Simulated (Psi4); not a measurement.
# InCl3 (SMILES [Cl][In]([Cl])[Cl]): PBE0/def2-SVP (core potential)

What is the vertical singlet–triplet gap of InCl3 at PBE0/def2-SVP (core potential)? 

The results are computed with Psi4 1.11.

17 further runs of the same task are left out: 16 that didn't finish, 1 set aside as unsound or not needed.

### Step 1. The structure to begin with

InCl3: 4 atoms, total charge 0, spin state singlet. SMILES: `[Cl][In]([Cl])[Cl]`. The shape is that of a PBE0-D4/def2-TZVP optimisation.

Bond lengths: Cl1–In2 2.293 Å, In2–Cl3 2.293 Å, In2–Cl4 2.293 Å. Angles: Cl1–In2–Cl3 120.0°, Cl1–In2–Cl4 120.0°, Cl3–In2–Cl4 120.0°.

### Step 2. The energy at PBE0/def2-SVP (core potential)

File input.in:

```
memory 2.2 GB

molecule geom {
  0 1
  Cl    -0.202900     0.521500     2.213600
  In     0.014400    -0.014800    -0.005300
  Cl     1.015900    -1.985200    -0.615300
  Cl    -0.772000     1.418300    -1.613200
  units angstrom
  symmetry c1
}

set basis def2-SVP
set puream true
set e_convergence 1e-09
set d_convergence 1e-08
set scf_type pk
set dft_radial_points 99
set dft_spherical_points 590

e, wfn = energy('pbe0', return_wfn=True)
oeprop(wfn, 'LOWDIN_CHARGES', 'MULLIKEN_CHARGES', 'WIBERG_LOWDIN_INDICES')
```

Started as:

```bash
psi4 input.in input.out -n 1
```

input.out:

```text
[...]
  Running in c1 symmetry.
[...]
  Nuclear repulsion =  362.685155561282500
[...]
  Multiplicity = 1
[...]
  Nalpha       = 36
  Nbeta        = 36
[...]
    Number of basis functions: 80
[...]
   @RKS iter   1: -1569.92494908153230   -9.83615e-01   4.67903e-03 ADIIS/DIIS
[...]
   @RKS iter   9: -1569.99334756394410   -1.29603e-11   7.49159e-09 DIIS
[...]
    Orbital Energies [Eh]
    ---------------------
    Doubly Occupied:
       1A   -101.689585     2A   -101.689569     3A   -101.689533
       4A     -9.540300     5A     -9.540291     6A     -9.540252
       7A     -7.279516     8A     -7.279506     9A     -7.279465
      10A     -7.273180    11A     -7.273172    12A     -7.273134
      13A     -7.272557    14A     -7.272549    15A     -7.272510
      16A     -4.792324    17A     -3.192264    18A     -3.185396
      19A     -3.185395    20A     -0.887843    21A     -0.887841
      22A     -0.887695    23A     -0.859409    24A     -0.859405
      25A     -0.823203    26A     -0.806976    27A     -0.806947
      28A     -0.479526    29A     -0.397333    30A     -0.397303
      31A     -0.366978    32A     -0.346723    33A     -0.346693
      34A     -0.345784    35A     -0.345774    36A     -0.340981
[...]
  @RKS Final Energy: -1569.99334756394410
   => Energetics <=
    Nuclear Repulsion Energy =            362.6851555612824995
    One-Electron Energy =               -2963.9875564642115933
    Two-Electron Energy =                1107.8141406567367540
    DFT Exchange-Correlation Energy =     -76.5050873177517445
    Empirical Dispersion Energy =           0.0000000000000000
    VV10 Nonlocal Energy =                  0.0000000000000000
    Total Energy =                      -1569.9933475639440985
[...]
 Multipole Moments:
 ------------------------------------------------------------------------------------
     Multipole            Electronic (a.u.)      Nuclear  (a.u.)        Total (a.u.)
 ------------------------------------------------------------------------------------
 L = 1.  Multiply by 2.5417464519 to convert [e a0] to [Debye]
 Dipole X            :          0.0243266           -0.0230560            0.0012706
 Dipole Y            :          0.0109944           -0.0104800            0.0005144
 Dipole Z            :         -0.0113752            0.0104800           -0.0008952
 Magnitude           :                                                    0.0016372
[...]
  Mulliken Charges: (a.u.)
   Center  Symbol    Alpha    Beta     Spin     Total
       1    CL     8.61707  8.61707  0.00000 -0.23413
       2    IN    10.14889 10.14889  0.00000  0.70222
       3    CL     8.61702  8.61702  0.00000 -0.23405
       4    CL     8.61702  8.61702  0.00000 -0.23404
   Total alpha = 36.00000, Total beta = 36.00000, Total charge =  0.00000
  Lowdin Charges: (a.u.)
   Center  Symbol    Alpha    Beta     Spin     Total
       1    CL     8.50281  8.50281  0.00000 -0.00561
       2    IN    10.49171 10.49171  0.00000  0.01659
[...]
```

Run time: 16 s. Hardware: 1 thread of Intel Xeon at 2.50GHz (Skylake/Cascade Lake), shared host; peak memory 0.62 GiB.

### Step 3. The triplet: energy and gradient at UPBE0/def2-SVP (core potential)

File cl3in.xyz:

```xyz
4
Cl3In
Cl    -0.202900     0.521500     2.213600
In     0.014400    -0.014800    -0.005300
Cl     1.015900    -1.985200    -0.615300
Cl    -0.772000     1.418300    -1.613200
```

File run_ase.py:

```python
import numpy as np
from ase.calculators.psi4 import Psi4
from ase.io import read

mol = read('cl3in.xyz')
calc = Psi4(atoms=mol, method='pbe0', basis='def2-SVP', memory='2200MB', num_threads=1, charge=0, multiplicity=3, label='cl3in', reference='uks')
calc.psi4.set_options({'puream': True, 'e_convergence': 1e-09, 'd_convergence': 1e-08, 'scf_type': 'pk', 'dft_radial_points': 99, 'dft_spherical_points': 590, 'maxiter': 100})
mol.calc = calc

forces = mol.get_forces()
print(f'energy: {mol.get_potential_energy():.6f} eV')
print('forces / eV A^-1')
print(np.round(forces, 5))
```

Started as:

```bash
python run_ase.py
```

cl3in.dat, cut to the lines that bear on the results:

```text
[...]
    !!!  WARNING: ECP capability is in beta. Please check occupations closely.  !!!
[...]
  Running in c1 symmetry.
[...]
  Nuclear repulsion =  362.685155561282500
[...]
  Multiplicity = 3
[...]
  Nalpha       = 37
  Nbeta        = 35
[...]
    Number of basis functions: 80
[...]
   @UKS iter   1: -1569.71715869093691   -7.75825e-01   5.09071e-03 DIIS/ADIIS
[...]
   @UKS iter  24: -1569.81279029481857   -1.25056e-11   9.39646e-09 DIIS
[...]
   @S^2 Observed:                2.004774601E+00
[...]
  @UKS Final Energy: -1569.81279029481857
   => Energetics <=
    Nuclear Repulsion Energy =            362.6851555612824995
    One-Electron Energy =               -2964.3622724477986594
    Two-Electron Energy =                1108.3637911539217384
    DFT Exchange-Correlation Energy =     -76.4994645622241904
    Empirical Dispersion Energy =           0.0000000000000000
    VV10 Nonlocal Energy =                  0.0000000000000000
    Total Energy =                      -1569.8127902948185692
[...]
 Multipole Moments:
 ------------------------------------------------------------------------------------
     Multipole            Electronic (a.u.)      Nuclear  (a.u.)        Total (a.u.)
 ------------------------------------------------------------------------------------
 L = 1.  Multiply by 2.5417464519 to convert [e a0] to [Debye]
 Dipole X            :          0.0216853           -0.0230560           -0.0013707
 Dipole Y            :          0.0099268           -0.0104800           -0.0005532
 Dipole Z            :         -0.0097599            0.0104800            0.0007201
 Magnitude           :                                                    0.0016442
[...]
  -Total Gradient:
     Atom            X                  Y                   Z
    ------   -----------------  -----------------  -----------------
       1        0.006327445654    -0.015503759158    -0.064243933016
       2       -0.000176874301    -0.000091615054     0.000003659283
       3       -0.028963544739     0.057079585250     0.017683971856
       4        0.022816627296    -0.041491564000     0.046565558271
[...]
```

The script printed:

```text
energy: -42716.781823 eV
forces / eV A^-1
[[-3.25370e-01  7.97240e-01  3.30356e+00]
 [ 9.10000e-03  4.71000e-03 -1.90000e-04]
 [ 1.48937e+00 -2.93515e+00 -9.09350e-01]
 [-1.17328e+00  2.13358e+00 -2.39450e+00]]
```

Run time: 55 s. Hardware: 1 thread of Intel Xeon at 2.50GHz (Skylake/Cascade Lake), shared host; peak memory 0.64 GiB.

### Step 4. Summary of results

At PBE0/def2-SVP (core potential):

| quantity | value |
| --- | --- |
| singlet: total energy | -1569.99335 Eh |
| singlet: dipole moment | 0.00 D |
| singlet: HOMO energy | -9.28 eV |
| singlet: LUMO energy | -2.77 eV |
| singlet: HOMO–LUMO gap | 6.50 eV |
| triplet: total energy | -1569.81279 Eh |
| triplet: dipole moment | 0.00 D |
| triplet: HOMO energy (highest over α and β) | -4.40 eV |
| triplet: ⟨S²⟩ | 2.005 |
| triplet: largest force on an atom | 3.415 eV/Å |
| vertical energy of the triplet above the singlet | 4.913 eV |

What this shows: At this shape the triplet lies 4.91 eV (113 kcal/mol) above the singlet.
